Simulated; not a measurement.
# B6Ir: a trial structure relaxed, part 4 of 4

The task: take a trial cell of B6Ir to zero force and stress.

DFT PBE, scalar-relativistic, plane waves, PAW. The steps go on from the part before.

## Step 6: Final relaxation

The end of the coarse run is made exact in the group found at a tolerance of 0.06 Å and reduced to its primitive cell.

Contents of input.yaml:

```yaml
crystal:
  lattice:
    - [4.8229642302, 0.0, 0.0]
    - [-2.4114821151, 4.1768095449, 0.0]
    - [0.0, 0.0, 3.1871154415]
  atoms:
    - { symbol: B, position: [0.5, 0.0, 0.0] }
    - { symbol: B, position: [0.0, 0.5, 0.0] }
    - { symbol: B, position: [0.5, 0.5, 0.0] }
    - { symbol: B, position: [0.5, 0.0, 0.5] }
    - { symbol: B, position: [0.0, 0.5, 0.5] }
    - { symbol: B, position: [0.5, 0.5, 0.5] }
    - { symbol: Ir, position: [0.0, 0.0, 0.0] }
basis:
  ecutwfc: 420
kpoints:
  mp_grid: { grid: [12, 12, 12] }
hamiltonian:
  xc: pbe
scf:
  occupations: { method: gaussian, width: 0.1 }
output:
  forces: true
  stress: true
  eigenvalues: true
relax:
  adjacent_minimum: "off"
  f_tol: 0.01
  max_steps: 80
  cell: { stress_tol: 0.05 }
```

Started as:

```
dft run input.yaml --threads 1 --pin off --max-ram 2560MiB --backend cpu --events-out ev --progress --plain --runs-dir out
```

Standard output:

```text
Warning: RAYON_NUM_THREADS=1 ignored (pool sized by the plan → 1); use --threads N
Engine: dft, x86_64-unknown-linux-gnu
Pseudopotentials: kind: paw
Pseudopotential: B, paw, valence charge 3, recommended cutoff 420 eV (normal), B.paw
Pseudopotential: Ir, paw, valence charge 17, recommended cutoff 420 eV (normal), Ir.paw
Functional definition: PBE
  parameter kappa = 0.804
  parameter beta = 0.06672455060314922
  exchange = pbe_x(kappa = kappa, mu = beta*pi^2/3)
  correlation = pbe_c(beta = beta)
Crystal: 7 atoms, lattice volume = 64.203 Å³
Basis set: ecut = 420 eV, 1247 PW (Γ), exchange–correlation on 72×72×48 points (8 copies of the dense FFT grid, shifted against one another)
Bands: 25, of which v1, the nominal top of the filled ones, is band 18 counted from 1 (17 counted from 0)
Symmetry: 24 space group operations
Space group: P6/mmm (ITA 191), of the structure as read, at distance tolerance 4.0e-5 Å
k-points: 133 of 1728
Non-local potential: B, projectors of the file, l = 0: 2, l = 1: 2, l = 2: 1
Non-local potential: Ir, projectors of the file, l = 0: 3, l = 1: 2, l = 2: 2, l = 3: 1
PAW form: soft (Blöchl's): semilocal exchange-correlation on the pseudo side does not see the compensation charge
PAW one-centre angular grid: B, 110 points (default); XC on 64 Gauss nodes
PAW one-centre angular grid: Ir, 590 points (default); XC on 64 Gauss nodes
Initial density: superposition of atomic densities (neutral atoms: chi_scale 0, normalization atom), corrected by the library's trained network
Initial wavefunctions: pseudopotential atomic-orbital guess
Functional: x = pbe(κ = 0.804, μ = 0.2195149727645171), c = pbe(β = 0.06672455060314922)
SCF iter   1: F=—  HF=-12863.798044 eV  |F-HF|=—  |Δ(HF+E_count)|=         —  Δρ=1.19e-2  dr2=8.24e-2  ethr=1.77e-3  ⟨swp⟩=5.8  Hψ=14064  notcnv=0  defer=3
preconditioner: auto → none  [metal: Δε(μ)=0.027 eV  Ē_g=8.306 eV  σ=0.100 eV  W_gap=0.15  n_scr=8 (ndim 8)  ℏωp=24.1 eV  f_vac=0.000  D(μ)=2.09/eV (n_scr^D=8)  sad-step TF]
SCF iter   2: F=—  HF=-12863.787191 eV  |F-HF|=—  |Δ(HF+E_count)|=   1.09e-2  Δρ=6.78e-3  dr2=2.96e-2  ethr=2.35e-4  ⟨swp⟩=1.0  Hψ=4389  notcnv=0  defer=5
SCF iter   3: F=—  HF=-12863.781267 eV  |F-HF|=—  |Δ(HF+E_count)|=   5.92e-3  Δρ=4.94e-4  dr2=1.32e-4  ethr=8.45e-5  ⟨swp⟩=2.2  Hψ=4647  notcnv=0  defer=5
SCF iter   4: F=—  HF=-12863.781261 eV  |F-HF|=—  |Δ(HF+E_count)|=   6.02e-6  Δρ=1.68e-4  dr2=6.35e-6  ethr=3.78e-7  ⟨swp⟩=2.2  Hψ=5199  notcnv=0  defer=5
SCF iter   5: F=—  HF=-12863.781271 eV  |F-HF|=—  |Δ(HF+E_count)|=   1.01e-5  Δρ=3.61e-5  dr2=3.31e-7  ethr=1.81e-8  ⟨swp⟩=2.5  Hψ=5435  notcnv=0  defer=5
SCF iter   6: F=-12863.781271 eV  HF=-12863.781271 eV  |F-HF|=3.93e-10  |Δ(HF+E_count)|=   1.54e-7  Δρ=4.64e-6  dr2=7.99e-9  ethr=2.86e-10  ⟨swp⟩=8.0  Hψ=13867  notcnv=0
SCF 1 converged in 6 iterations: F = -12863.781271 eV  dr2 = 7.99e-9
relax step   1: F+E_penalty+E_count = -12863.78127122 eV  Δ(F+E_penalty+E_count) = +0.000e0 eV  max|allowed force component| = 1.412e-29 eV/Å  Δτ_max = 0.0000 Å  P = -0.062 GPa  Ω = 64.203 Å³  (6 SCF iters, dr2 threshold 1.00e-7 eV, accepted)
Crystal: 7 atoms, lattice volume = 64.251 Å³
Initial density: handed on by an earlier stage of this run
Initial wavefunctions: those handed on with the density
iter 1 solved again at ethr=3.00e-8 eV; its pass at ethr=3.10e-3 eV (dr2=1.05e-5 eV) is discarded
SCF iter   1: F=—  HF=-12863.781320 eV  |F-HF|=—  |Δ(HF+E_count)|=         —  Δρ=1.61e-4  dr2=1.46e-5  ethr=3.00e-8  ⟨swp⟩=2.6  Hψ=17204  notcnv=0
preconditioner: auto → none  [metal: Δε(μ)=0.009 eV  Ē_g=8.287 eV  σ=0.100 eV  W_gap=0.05  n_scr=8 (ndim 8)  ℏωp=24.1 eV  f_vac=0.000  D(μ)=2.21/eV (n_scr^D=20)]
SCF iter   2: F=—  HF=-12863.781324 eV  |F-HF|=—  |Δ(HF+E_count)|=   3.51e-6  Δρ=6.37e-5  dr2=1.58e-6  ethr=3.00e-8  ⟨swp⟩=2.6  Hψ=5206  notcnv=0
iter 3 did not close the SCF: its close was put off for the readings that it lacked (scf_convergence_deferred on its scf_iter line)
SCF iter   3: F=-12863.781323 eV  HF=-12863.781323 eV  |F-HF|=2.41e-9  |Δ(HF+E_count)|=   2.15e-7  Δρ=1.18e-5  dr2=3.87e-8  ethr=4.52e-9  ⟨swp⟩=1.0  Hψ=3325  notcnv=0
iter 4 did not close the SCF: its close was put off for the readings that it lacked (scf_convergence_deferred on its scf_iter line)
SCF iter   4: F=-12863.781323 eV  HF=-12863.781323 eV  |F-HF|=5.22e-10  |Δ(HF+E_count)|=   4.75e-9  Δρ=2.11e-6  dr2=1.86e-9  ethr=1.11e-10  ⟨swp⟩=2.1  Hψ=5154  notcnv=0
iter 5 did not close the SCF: its close was put off for the readings that it lacked (scf_convergence_deferred on its scf_iter line)
SCF iter   5: F=-12863.781323 eV  HF=-12863.781323 eV  |F-HF|=7.28e-12  |Δ(HF+E_count)|=  2.49e-10  Δρ=2.84e-7  dr2=2.85e-11  ethr=5.31e-12  ⟨swp⟩=1.9  Hψ=4565  notcnv=0
SCF iter   6: F=-12863.781323 eV  HF=-12863.781323 eV  |F-HF|=1.82e-12  |Δ(HF+E_count)|=  9.09e-12  Δρ=4.69e-8  dr2=1.24e-12  ethr=1.00e-12  ⟨swp⟩=1.1  Hψ=7287  notcnv=0
SCF 2 converged in 6 iterations: F = -12863.781323 eV  dr2 = 1.24e-12
relax step   2: F+E_penalty+E_count = -12863.78132330 eV  Δ(F+E_penalty+E_count) = -5.208e-5 eV  max|allowed force component| = 2.780e-30 eV/Å  Δτ_max = 0.0000 Å  P = -0.069 GPa  Ω = 64.251 Å³  energy of the carried Pulay correction = -5.558e-5 eV  (6 SCF iters, dr2 threshold 7.00e-7 eV, accepted)
Crystal: 7 atoms, lattice volume = 64.238 Å³
iter 1 solved again at ethr=4.42e-8 eV; its pass at ethr=3.10e-3 eV (dr2=1.55e-5 eV) is discarded
SCF iter   1: F=—  HF=-12863.781352 eV  |F-HF|=—  |Δ(HF+E_count)|=         —  Δρ=1.22e-4  dr2=1.59e-5  ethr=4.42e-8  ⟨swp⟩=2.0  Hψ=15251  notcnv=0
preconditioner: auto → none  [metal: Δε(μ)=0.008 eV  Ē_g=8.288 eV  σ=0.100 eV  W_gap=0.05  n_scr=8 (ndim 8)  ℏωp=24.1 eV  f_vac=0.000  D(μ)=2.21/eV (n_scr^D=20)]
SCF iter   2: F=—  HF=-12863.781357 eV  |F-HF|=—  |Δ(HF+E_count)|=   4.38e-6  Δρ=5.20e-5  dr2=2.97e-6  ethr=4.42e-8  ⟨swp⟩=1.0  Hψ=3325  notcnv=0
iter 3 did not close the SCF: its close was put off for the readings that it lacked (scf_convergence_deferred on its scf_iter line)
SCF iter   3: F=-12863.781356 eV  HF=-12863.781356 eV  |F-HF|=4.76e-9  |Δ(HF+E_count)|=   5.75e-7  Δρ=3.41e-6  dr2=7.84e-9  ethr=8.49e-9  ⟨swp⟩=1.8  Hψ=4646  notcnv=0
iter 4 did not close the SCF: its close was put off for the readings that it lacked (scf_convergence_deferred on its scf_iter line)
SCF iter   4: F=-12863.781356 eV  HF=-12863.781356 eV  |F-HF|=3.82e-11  |Δ(HF+E_count)|=  1.47e-10  Δρ=9.59e-7  dr2=2.68e-10  ethr=2.24e-11  ⟨swp⟩=2.2  Hψ=4421  notcnv=0
iter 5 did not close the SCF: its close was put off for the readings that it lacked (scf_convergence_deferred on its scf_iter line)
SCF iter   5: F=-12863.781356 eV  HF=-12863.781356 eV  |F-HF|=1.27e-11  |Δ(HF+E_count)|=  1.31e-10  Δρ=1.70e-7  dr2=1.83e-11  ethr=1.00e-12  ⟨swp⟩=2.6  Hψ=5772  notcnv=0
SCF iter   6: F=-12863.781356 eV  HF=-12863.781356 eV  |F-HF|=1.82e-12  |Δ(HF+E_count)|=    0.00e0  Δρ=3.11e-8  dr2=1.94e-13  ethr=1.00e-12  ⟨swp⟩=1.0  Hψ=7227  notcnv=0
SCF 3 converged in 6 iterations: F = -12863.781356 eV  dr2 = 1.94e-13
relax step   3: F+E_penalty+E_count = -12863.78135620 eV  Δ(F+E_penalty+E_count) = -3.290e-5 eV  max|allowed force component| = 2.291e-30 eV/Å  Δτ_max = 0.0000 Å  P = +0.011 GPa  Ω = 64.238 Å³  energy of the carried Pulay correction = -3.316e-5 eV  (6 SCF iters, dr2 threshold 1.19e-7 eV, accepted)
Initial wavefunctions: pseudopotential atomic-orbital guess (no wavefunctions were taken with the density)
iter 1 solved again at ethr=4.13e-8 eV; its pass at ethr=3.10e-3 eV (dr2=1.44e-5 eV) is discarded
SCF iter   1: F=—  HF=-12863.781390 eV  |F-HF|=—  |Δ(HF+E_count)|=         —  Δρ=3.48e-6  dr2=8.91e-10  ethr=4.13e-8  ⟨swp⟩=3.3  Hψ=21876  notcnv=0
eigensolver tolerance schedule: the retry pair's looser diagonalisation over-reported the residual by 16219.21 of it (diagonalisation noise at 0.28 of the residual, at the tolerance the schedule requests for it); recorded, not acted on — ethr = c·dr2/N_el stays at c = 1.0e-1
preconditioner: auto → none  [metal: Δε(μ)=0.008 eV  Ē_g=8.288 eV  σ=0.100 eV  W_gap=0.04  n_scr=8 (ndim 8)  ℏωp=24.1 eV  f_vac=0.000  D(μ)=2.21/eV (n_scr^D=20)]
SCF iter   2: F=—  HF=-12863.781397 eV  |F-HF|=—  |Δ(HF+E_count)|=   7.24e-6  Δρ=1.79e-6  dr2=2.26e-10  ethr=2.54e-12  ⟨swp⟩=3.0  Hψ=6725  notcnv=0
iter 3 did not close the SCF: its close was put off for the readings that it lacked (scf_convergence_deferred on its scf_iter line)
SCF iter   3: F=-12863.781397 eV  HF=-12863.781397 eV  |F-HF|=1.82e-11  |Δ(HF+E_count)|=   1.15e-9  Δρ=2.58e-7  dr2=3.76e-11  ethr=1.00e-12  ⟨swp⟩=2.0  Hψ=5064  notcnv=0
iter 4 did not close the SCF: its close was put off for the readings that it lacked (scf_convergence_deferred on its scf_iter line)
SCF iter   4: F=-12863.781397 eV  HF=-12863.781397 eV  |F-HF|=1.82e-12  |Δ(HF+E_count)|=  5.46e-12  Δρ=6.75e-8  dr2=1.92e-12  ethr=1.00e-12  ⟨swp⟩=1.0  Hψ=3325  notcnv=0
iter 5 did not close the SCF: its close was put off for the readings that it lacked (scf_convergence_deferred on its scf_iter line)
SCF iter   5: F=-12863.781397 eV  HF=-12863.781397 eV  |F-HF|=7.28e-12  |Δ(HF+E_count)|=  9.09e-12  Δρ=1.21e-8  dr2=6.81e-14  ethr=1.00e-12  ⟨swp⟩=1.0  Hψ=3325  notcnv=0
iter 6 did not close the SCF: its close was put off for the readings that it lacked (scf_convergence_deferred on its scf_iter line)
SCF iter   6: F=-12863.781397 eV  HF=-12863.781397 eV  |F-HF|=3.64e-12  |Δ(HF+E_count)|=  9.09e-12  Δρ=2.03e-9  dr2=1.80e-15  ethr=1.00e-12  ⟨swp⟩=1.0  Hψ=3325  notcnv=0
SCF iter   7: F=-12863.781397 eV  HF=-12863.781397 eV  |F-HF|=5.46e-12  |Δ(HF+E_count)|=  1.82e-12  Δρ=3.94e-10  dr2=8.65e-17  ethr=1.00e-12  ⟨swp⟩=1.6  Hψ=8686  notcnv=0
SCF 4 converged in 7 iterations: F = -12863.781397 eV  dr2 = 8.65e-17
relax step   4: F+E_penalty+E_count = -12863.78139676 eV  Δ(F+E_penalty+E_count) = -4.056e-5 eV  max|allowed force component| = 2.329e-30 eV/Å  Δτ_max = 0.0000 Å  P = +0.011 GPa  Ω = 64.238 Å³  stress off target by 1.71e-2 GPa  SCF on the basis re-selected at this cell (its energy is not comparable with the rows above)  (7 SCF iters)
basis re-selected at this cell: Δ(F+E_penalty+E_count) = -4.056e-5 eV, ΔP = +0.000 GPa vs the last step (what re-selecting the basis moved, of the pressure what is left beyond the Pulay correction that the steps carried, after the strain that the cell walked since its last selection, with what the two solves' SCF thresholds leave and, on support functions, any second-order correction that the steps lacked; it is no measure of the basis error at this ecutwfc). This SCF's stress stands 1.71e-2 GPa from its target on what of the cell is left free (relax.cell.stress_tol is 5.00e-2 GPa) and its largest allowed force component is 2.33e-30 eV/Å (relax.f_tol is 1.00e-2 eV/Å): within both
SCF converged after 7 iterations
Free energy (F): -12863.781397 eV
Harris-Foulkes:  -12863.781397 eV  (|F-HF|=5.46e-12)
Internal energy: -12863.770344 eV  (E = F + TS)
E sigma→0 (E₀):  -12863.775870 eV
Entropy (-TS):   -0.011053 eV (-1.579 meV/atom)
Fermi energy:    11.958406 eV
--- Per-component energies (eV) ---
  E_band       = -195.819141
  E_kinetic    = 898.987434
  E_local      = -2075.632384  (includes V_loc(G=0)·N_el)
  E_nonlocal   = 152.493675
  E_hartree    = 799.147544
  E_xc         = -454.965374
  E_vxc        = -521.048648  (∫ρ·V_xc dr)
  E_paw        = -9695.670336  (= ΣΔE_a)
  E_vpaw       = -248.914352  (= ΣTr[D̂ρ^β])
  E_aug_tail   = 0.000047  (compensation charges beyond the density's cutoff)
  E_ewald      = -2488.130950
  E_smearing   = -0.011053  (= −TS)
  E_closure    = -0.000000  (closes the sum)
  Σ components = -12863.781397   (vs F -12863.781397, Δ=0.00e0)
--- Forces (eV/Å), atoms counted from 1 ---
  atom   1  B      0.00000000     0.00000000     0.00000000
  atom   2  B      0.00000000     0.00000000     0.00000000
  atom   3  B      0.00000000     0.00000000     0.00000000
  atom   4  B      0.00000000     0.00000000     0.00000000
  atom   5  B      0.00000000     0.00000000     0.00000000
  atom   6  B      0.00000000     0.00000000     0.00000000
  atom   7  Ir     0.00000000    -0.00000000     0.00000000
  max |Σ_I F_I| component: 1.58e-30 eV/Å
--- Stress (GPa, compression-positive) ---
        0.007814      -0.000000       0.000000
        0.000000       0.007814       0.000000
        0.000000       0.000000       0.017065
  P = ⅓ Tr σ = 0.0109 GPa (0.109 kbar)
--- Band table (eV; the first three rows and the last of 133) ---
  k-point 0: bands = ["-79.7438", "-36.7783", "-36.7783", "-36.4146", "-2.0921", "3.4792", "3.4792", "4.4066", "6.1487", "6.3552", "6.3552", "8.1822", "8.6236", "8.6236", "10.6404", "10.6404", "11.2258", "11.2258", "11.8311", "14.5293", "15.4690", "15.8196", "16.5568", "16.5568", "17.6021"]
  k-point 1: bands = ["-79.7437", "-36.7779", "-36.7779", "-36.4193", "-2.0119", "3.5352", "3.5352", "4.5056", "5.7313", "6.4120", "6.4120", "8.4638", "8.4682", "8.4682", "10.5683", "10.5683", "11.2781", "11.2781", "12.0292", "14.6214", "15.1611", "15.6973", "16.6463", "16.6463", "17.3236"]
  k-point 2: bands = ["-79.7433", "-36.7768", "-36.7768", "-36.4320", "-1.7729", "3.7009", "3.7009", "4.8025", "4.8198", "6.5750", "6.5750", "8.0600", "8.0600", "9.0950", "10.3777", "10.3777", "11.3970", "11.3970", "12.4726", "13.7360", "14.8965", "16.3854", "16.5087", "16.5087", "17.0304"]
  k-point 132: bands = ["-79.7419", "-36.7723", "-36.7723", "-36.4838", "2.3753", "2.3753", "2.3966", "2.3966", "4.0546", "5.0426", "8.2207", "8.2207", "9.5021", "9.5021", "9.6463", "11.0766", "12.6736", "12.6736", "13.1755", "13.1765", "13.1765", "15.8837", "15.8837", "16.8627", "16.8627"]
--- Relaxed structure (3 steps of the walk, 3 accepted, 1 SCFs on fresh bases) ---
  F+E_penalty+E_count = -12863.78139676 eV   max|allowed force component| = 2.329e-30 eV/Å   (the final SCF, on the basis selected at the relaxed cell)
  cell:  # Å, volume = 64.2382 Å³
    - [4.825897339178053, 0.0, -6.572541871885204e-34]
    - [-2.4129486695890265, 4.179349691783921, 5.630030794732402e-34]
    - [-4.343272869123916e-34, 1.7884064755216124e-34, 3.18498111263706]
  atoms:
    - { symbol: B, position: [0.5, -1.9212530557958747e-36, 0.0] }
    - { symbol: B, position: [5.551115123125783e-17, 0.5000000000000001, 0.0] }
    - { symbol: B, position: [0.5, 0.5000000000000001, 5.345529420184391e-51] }
    - { symbol: B, position: [0.5, -2.161409687770358e-36, 0.5000000000000001] }
    - { symbol: B, position: [5.551115123125783e-17, 0.5000000000000001, 0.5000000000000001] }
    - { symbol: B, position: [0.5, 0.5000000000000001, 0.5000000000000001] }
    - { symbol: Ir, position: [-8.620081359571064e-36, -7.2046989592345295e-37, -2.5737787947340145e-85] }
```

It took 94 s on 1 thread of Intel Xeon at 2.50GHz (Skylake/Cascade Lake), shared host; peak memory 0.49 GiB.

The steps of the relaxation:

```csv
step,energy from step 1 (eV/cell),largest force component (eV/Å),pressure (GPa),volume (Å³)
1,0.0000,0.0000,-0.06,64.20
2,-0.0001,0.0000,-0.07,64.25
3,-0.0001,0.0000,0.01,64.24
4,-0.0001,0.0000,0.01,64.24
```

Step 1 is the start. Step 4 repeats the geometry before it on a plane-wave basis chosen anew for that cell, so its energy need not be comparable with the rows above.

|  | before | after | change |
| --- | --- | --- | --- |
| a (Å) | 4.823 | 4.826 | +0.1 % |
| b (Å) | 4.823 | 4.826 | +0.1 % |
| c (Å) | 3.187 | 3.185 | -0.1 % |
| volume (Å³/atom) | 9.17 | 9.18 | +0.1 % |
| shortest distance (Å) | 1.594 | 1.592 | -0.1 % |
| space group (0.01 Å) | P6/mmm | P6/mmm | same |

The run keeps the 24 symmetry operations of the start, so it could not have lowered the symmetry.

## Step 7: A further run, with the input changed

Contents of input.yaml:

```yaml
crystal:
  lattice:
    - [4.8258973392, 0.0, 0.0]
    - [-2.4129486696, 4.1793496918, 0.0]
    - [0.0, 0.0, 3.1849811126]
  atoms:
    - { symbol: B, position: [0.5, 0.0, 0.0] }
    - { symbol: B, position: [0.0, 0.5, 0.0] }
    - { symbol: B, position: [0.5, 0.5, 0.0] }
    - { symbol: B, position: [0.5, 0.0, 0.5] }
    - { symbol: B, position: [0.0, 0.5, 0.5] }
    - { symbol: B, position: [0.5, 0.5, 0.5] }
    - { symbol: Ir, position: [0.0, 0.0, 0.0] }
basis:
  ecutwfc: 420
kpoints:
  mp_grid: { grid: [12, 12, 12] }
hamiltonian:
  xc: pbe
scf:
  occupations: { method: fermi_dirac, width: 0.3 }
  n_extra_bands: 0
  max_iter: 100
output:
  forces: true
  eigenvalues: true
  stress: true
```

Started as:

```
dft run input.yaml --threads 1 --pin off --max-ram 2560MiB --backend cpu --events-out ev --progress --plain --runs-dir out
```

Standard output:

```text
Error: inconsistent input (scf.n_extra_bands, scf.occupations.method): n_bands = 18 leaves no empty band above the 18 bands per channel that the deck's 35 electrons occupy, and the occupations search for the Fermi level (a smearing at a finite width, or tetrahedra): a level found among occupied bands alone can fill a metal as an insulator; raise scf.n_extra_bands until at least 19 bands are solved (omitted, it auto-derives to 27) (see scf.n_extra_bands in the input reference)
```

It took 0.21 s on 1 thread of Intel Xeon at 2.50GHz (Skylake/Cascade Lake), shared host; peak memory 0.08 GiB.

## Step 8: What went wrong

The run ended at the input check. Its message: «inconsistent input (scf.n_extra_bands, scf.occupations.method): n_bands = 18 leaves no empty band above the 18 bands per channel that the deck's 35 electrons occupy ...»

In the input, scf.occupations.method is fermi_dirac; scf.occupations.width is 0.3; scf.n_extra_bands is 0. The band count leaves no room above the highest filled state.


## Step 9: Results

This closing draws on all 4 parts. Changes of volume or cell count from the first structure of part 1.

| quantity | value |
| --- | --- |
| symmetry at the end (tolerance 0.05 Å) | space group P6/mmm (No. 191) |
| conventional cell | a = 4.826 Å, b = 4.826 Å, c = 3.185 Å, α = 90.00°, β = 90.00°, γ = 120.00° |
| volume | 9.18 Å³/atom |
| energy over the elements | +1.00 eV/atom |
| gap on the mesh | none (metal) |

The space group P6/mmm (No. 191) is kept, and the volume per atom grows by 17.3 % from the first guess. The formation energy is positive, so the separate elements lie lower. No finished test with a distortion of lower symmetry is shown, so the end may be a saddle point. Spin-orbit coupling is left out for Ir. Other magnetic orders were not searched.
